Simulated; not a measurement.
Write a Python script for the Python package of the program (0.2.0) that makes energies of removing a hydrogen of CH₇NOSn, SMILES C[O][SnH2][NH2]. Level of theory (for the species named): B3LYP, def2-TZVP basis, multiplicity 1.

| atom | x (Å) | y (Å) | z (Å) |
| --- | --- | --- | --- |
| C | -0.4400 | 1.6727 | 0.2365 |
| O | -1.1537 | 0.6220 | 0.7997 |
| Sn | 0.0131 | -0.9572 | 0.6033 |
| N | 0.1676 | -1.5511 | -1.3561 |
| H | -0.3015 | 1.5349 | -0.8750 |
| H | -1.1346 | 2.6303 | 0.3172 |
| H | 0.4923 | 1.9292 | 0.7597 |
| H | -0.5245 | -2.2484 | 1.6033 |
| H | 1.6681 | -0.5211 | 1.1782 |
| H | 0.7432 | -2.3785 | -1.3758 |
| H | 0.5355 | -0.7897 | -1.8705 |

`bde.py`
```python
"""X-H bond energies of CH7NOSn without relaxation."""

import dft as az

SETTINGS = {
    "basis": "def2-TZVP",
    "xc": "b3lyp",
}


def total_energy(molecule, charge=0, unpaired=0):
    calc = (
        molecule.calculation()
        .basis(gaussian=SETTINGS["basis"])
        .functional(SETTINGS["xc"])
    )
    if charge:
        calc = calc.charge(charge)
    if unpaired:
        calc = calc.spin("collinear", total=unpaired)
    report = calc.run(threads=1, pin="off").report
    if report["published_state_doubts"]:
        print("  doubts:", report["published_state_doubts"])
    return report["free_energy_ev"]

def without(molecule, index):
    rest = az.Crystal.molecule()
    for i, site in enumerate(molecule.cartesian_sites):
        if i != index:
            rest = rest.atom(site.symbol, site.position_ang)
    return rest


def main() -> None:
    mol = (
        az.Crystal.molecule()
        .atom("C", [-0.44, 1.6727, 0.2365])
        .atom("O", [-1.1537, 0.622, 0.7997])
        .atom("Sn", [0.0131, -0.9572, 0.6033])
        .atom("N", [0.1676, -1.5511, -1.3561])
        .atom("H", [-0.3015, 1.5349, -0.875])
        .atom("H", [-1.1346, 2.6303, 0.3172])
        .atom("H", [0.4923, 1.9292, 0.7597])
        .atom("H", [-0.5245, -2.2484, 1.6033])
        .atom("H", [1.6681, -0.5211, 1.1782])
        .atom("H", [0.7432, -2.3785, -1.3758])
        .atom("H", [0.5355, -0.7897, -1.8705])
    )

    whole = total_energy(mol, 0)
    hydrogen = total_energy(az.Crystal.molecule().atom("H", (0, 0, 0)), 0, 1)
    print(f"E(molecule) = {whole:.5f} eV, E(H) = {hydrogen:.5f} eV")
    for index in [6, 8, 10]:
        radical = total_energy(without(mol, index), 0, 1)
        print(f"H{index}: homolysis {96.485332 * (radical + hydrogen - whole):.1f} kJ/mol")
        anion = total_energy(without(mol, index), -1)
        print(f"H{index}: loss of a proton {96.485332 * (anion - whole):.1f} kJ/mol")


if __name__ == "__main__":
    main()
```

```console
$ python bde.py
E(molecule) = -10523.08679 eV, E(H) = -13.66431 eV
H6: homolysis 438.5 kJ/mol
H6: loss of a proton 1760.0 kJ/mol
H8: homolysis 303.0 kJ/mol
H8: loss of a proton 1527.4 kJ/mol
H10: homolysis 457.1 kJ/mol
H10: loss of a proton 1622.3 kJ/mol
```

Caveats:
- These settings explore the input space; basis and method may be short of convergence.
- The geometry is a force-field or estimated start, not a minimum of this method, and the basis set is short of its limit. All parts are taken at fixed geometry, without zero-point energy.
- def2 sets replace the cores of elements past krypton by effective core potentials.
- b3lyp holds the VWN-RPA fit, as in Gaussian; the form of ORCA and Turbomole is b3lyp5.
- The spin-orbit lowering of heavy atoms is left out.
- Anions want diffuse functions, which this basis lacks.
- Finished in 65 s on 1 thread of Arm Neoverse V2, on a shared host, peak memory 0.52 GiB.
